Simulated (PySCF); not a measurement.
**C5H9NO (N-methylpyrrolidone (NMP)): levels of theory compared**

Aim: a comparison of 5 runs (B3LYP/6-31G*, BLYP/6-31G*, M06-L/6-31G*, SVWN5/6-31G*, TPSS/6-31G*) of C5H9NO (N-methylpyrrolidone (NMP)). Input form: a Python script.

The calculation is run with PySCF 2.14.0.

## (1) The molecule

The species is C5H9NO (16 atoms), meant as a singlet with charge 0. SMILES: `CN1CCCC1=O`. Geometry: relaxed at PBE0-D4/def2-TZVP. This is one conformer, not always the lowest.

Bond lengths: C1–N2 1.432 Å, N2–C3 1.442 Å, C3–C4 1.530 Å, C4–C5 1.524 Å, N2–C6 1.361 Å, C5–C6 1.517 Å, C6–O7 1.212 Å, C1–H8 1.090 Å, C1–H9 1.094 Å, C1–H10 1.096 Å, C3–H11 1.100 Å, C3–H12 1.094 Å, C4–H13 1.092 Å, C4–H14 1.090 Å, C5–H15 1.089 Å, C5–H16 1.095 Å. Some angles: C1–N2–C3 122.4°, C1–N2–C6 122.6°, C3–N2–C6 113.9°, N2–C3–C4 103.3°, C3–C4–C5 103.8°, C4–C5–C6 104.4°, N2–C6–C5 107.3°, N2–C6–O7 125.6°, C5–C6–O7 127.0°, N2–C1–H8 107.9°.

## (2) The energy at B3LYP/6-31G(d) (spherical functions) (run 1)

calc.py

```python
# CN1CCCC1=O
from pyscf import gto, dft

mol = gto.M(
    atom='''
C     -0.833709    -3.240786    -2.232409
N     -0.293720    -0.977026    -0.850698
C      1.669157    -0.849054     1.034285
C      1.784903     1.966978     1.683311
C     -0.862906     2.920666     1.074990
C     -1.862627     1.061932    -0.864115
O     -3.733286     1.297864    -2.163321
H     -2.441469    -2.861990    -3.462129
H      0.787713    -3.810576    -3.381646
H     -1.313341    -4.803722    -0.960170
H      1.181457    -2.007229     2.689685
H      3.457859    -1.565279     0.284631
H      3.165556     2.895344     0.462000
H      2.354164     2.291198     3.635871
H     -0.935792     4.840760     0.336560
H     -2.123939     2.840901     2.713118
''',
    verbose=3,
    max_memory=1860,
    basis='6-31g*',
    unit='bohr',
    spin=0,
)

mf = dft.RKS(mol, xc='b3lyp')
mf.grids.level = 5
mf.conv_tol = 1e-10
mf.kernel()
if not mf.converged:
    mf = mf.newton().run(mf.mo_coeff, mf.mo_occ)

etot = mf.e_tot
print(f'total energy: {etot:.8f} hartree')
```

Launch:

```sh
$ OMP_NUM_THREADS=1 python calc.py
```

What it wrote:

```text
converged SCF energy = -325.937852317834
total energy: -325.93785232 hartree
```

It took 56 s on 1 thread of Arm Neoverse V2, shared host; peak memory 0.66 GiB.

## (3) The energy at BLYP/6-31G(d) (spherical functions) (run 2)

input.xyz

```xyz
16

C     -0.441180    -1.714950    -1.181340
N     -0.155430    -0.517020    -0.450170
C      0.883280    -0.449300     0.547320
C      0.944530     1.040880     0.890770
C     -0.456630     1.545550     0.568860
C     -0.985660     0.561950    -0.457270
O     -1.975570     0.686800    -1.144780
H     -1.291970    -1.514500    -1.832080
H      0.416840    -2.016470    -1.789490
H     -0.694990    -2.542020    -0.508100
H      0.625200    -1.062180     1.423320
H      1.829820    -0.828310     0.150620
H      1.675140     1.532150     0.244480
H      1.245770     1.212450     1.924020
H     -0.495200     2.561620     0.178100
H     -1.123940     1.503340     1.435720
```

job.py

```python
from pyscf import gto, dft

mol = gto.M(
    atom='input.xyz',
    verbose=4,
    basis='6-31g*',
    max_memory=1860,
    spin=0,
)

mf = dft.RKS(mol, xc='blyp')
mf.conv_tol = 1e-10
mf.grids.level = 5
mf.kernel()
if not mf.converged:
    mf = mf.newton().run(mf.mo_coeff, mf.mo_occ)

e_tot = mf.e_tot
print('E = %.10f Eh' % e_tot)
```

Launch:

```sh
$ OMP_NUM_THREADS=1 python job.py
```

What it wrote:

```text
PySCF version 2.14.0

[... 92 lines left out ...]
converged SCF energy = -325.789008223074
E = -325.7890082231 Eh
```

Wall time 56 s (1 thread of Arm Neoverse V2, shared host); peak memory 0.66 GiB.

Run 3 isn't shown in full; the table further down has it.

## (4) A single-point energy at SVWN5/6-31G(d) (spherical functions) (run 4)

input.xyz, as its differences from that of step 3:

```diff
@@ -1,3 +1,3 @@
 16
-
+C5H9NO
 C     -0.441180    -1.714950    -1.181340
```

run.py

```python
from pyscf import gto, dft

mol = gto.Mole()
mol.atom = 'input.xyz'
mol.basis = '6-31g*'
mol.verbose = 3
mol.max_memory = 1860
mol.build()

mf = dft.RKS(mol, xc='svwn')
mf.grids.level = 5
mf.conv_tol = 1e-10
mf.kernel()
if not mf.converged:
    mf = mf.newton().run(mf.mo_coeff, mf.mo_occ)

etot = mf.e_tot
print('Final energy', etot)
```

Launch:

```sh
$ OMP_NUM_THREADS=1 python run.py
```

What it wrote:

```text
converged SCF energy = -323.132969322821
Final energy -323.13296932282105
```

Wall time 36 s (1 thread of Arm Neoverse V2, shared host); peak memory 0.46 GiB.

## (5) A single-point energy at TPSS/6-31G(d) (spherical functions) (run 5)

start.xyz

```xyz
16

C     -0.441180    -1.714950    -1.181340
N     -0.155430    -0.517020    -0.450170
C      0.883280    -0.449300     0.547320
C      0.944530     1.040880     0.890770
C     -0.456630     1.545550     0.568860
C     -0.985660     0.561950    -0.457270
O     -1.975570     0.686800    -1.144780
H     -1.291970    -1.514500    -1.832080
H      0.416840    -2.016470    -1.789490
H     -0.694990    -2.542020    -0.508100
H      0.625200    -1.062180     1.423320
H      1.829820    -0.828310     0.150620
H      1.675140     1.532150     0.244480
H      1.245770     1.212450     1.924020
H     -0.495200     2.561620     0.178100
H     -1.123940     1.503340     1.435720
```

run.py

```python
from pyscf import gto, dft

mol = gto.Mole()
mol.atom = 'start.xyz'
mol.max_memory = 1860
mol.basis = '6-31g*'
mol.verbose = 4
mol.build()

mf = dft.RKS(mol)
mf.xc = 'tpss'
mf.grids.level = 5
mf.conv_tol = 1e-10
mf.kernel()
if not mf.converged:
    mf = mf.newton().run(mf.mo_coeff, mf.mo_occ)

e_final = mf.e_tot
print('E = %.10f Eh' % e_final)
```

Launch:

```sh
$ OMP_NUM_THREADS=1 python run.py
```

What it wrote:

```text
PySCF version 2.14.0

[... 89 lines left out ...]
converged SCF energy = -325.990842177804
E = -325.9908421778 Eh
```

Wall time 1.9 min (1 thread of Arm Neoverse V2, shared host); peak memory 0.72 GiB.

## (6) All runs side by side

```
run                               level  energy (Eh)  dipole moment (D)  HOMO energy (eV)  LUMO energy (eV)  wall time
  1  B3LYP/6-31G* (spherical functions)  -325.937852               3.70             -6.35              1.09       56 s
  2   BLYP/6-31G* (spherical functions)  -325.789008               3.54             -4.92              0.42       56 s
  3  M06-L/6-31G* (spherical functions)  -325.894368               3.64             -5.50              0.44    1.9 min
  4  SVWN5/6-31G* (spherical functions)  -323.132969               3.65             -5.23              0.08       36 s
  5   TPSS/6-31G* (spherical functions)  -325.990842               3.63             -5.18              0.40    1.9 min
```

## (7) What came out

```
            quantity          value
 run 5: total energy  -325.99084 Eh
run 5: dipole moment         3.63 D
  run 5: HOMO energy       -5.18 eV
  run 5: LUMO energy        0.40 eV
run 5: HOMO–LUMO gap        5.58 eV
```

In words: The dipole moment (its size) runs from 3.54 D (BLYP/6-31G*) to 3.70 D (B3LYP/6-31G*). The HOMO–LUMO gap runs from 5.31 eV (SVWN5/6-31G*) to 7.44 eV (B3LYP/6-31G*). Totals of different functionals can't be ranked against each other. All runs together took 6.3 min, the longest 1.9 min.
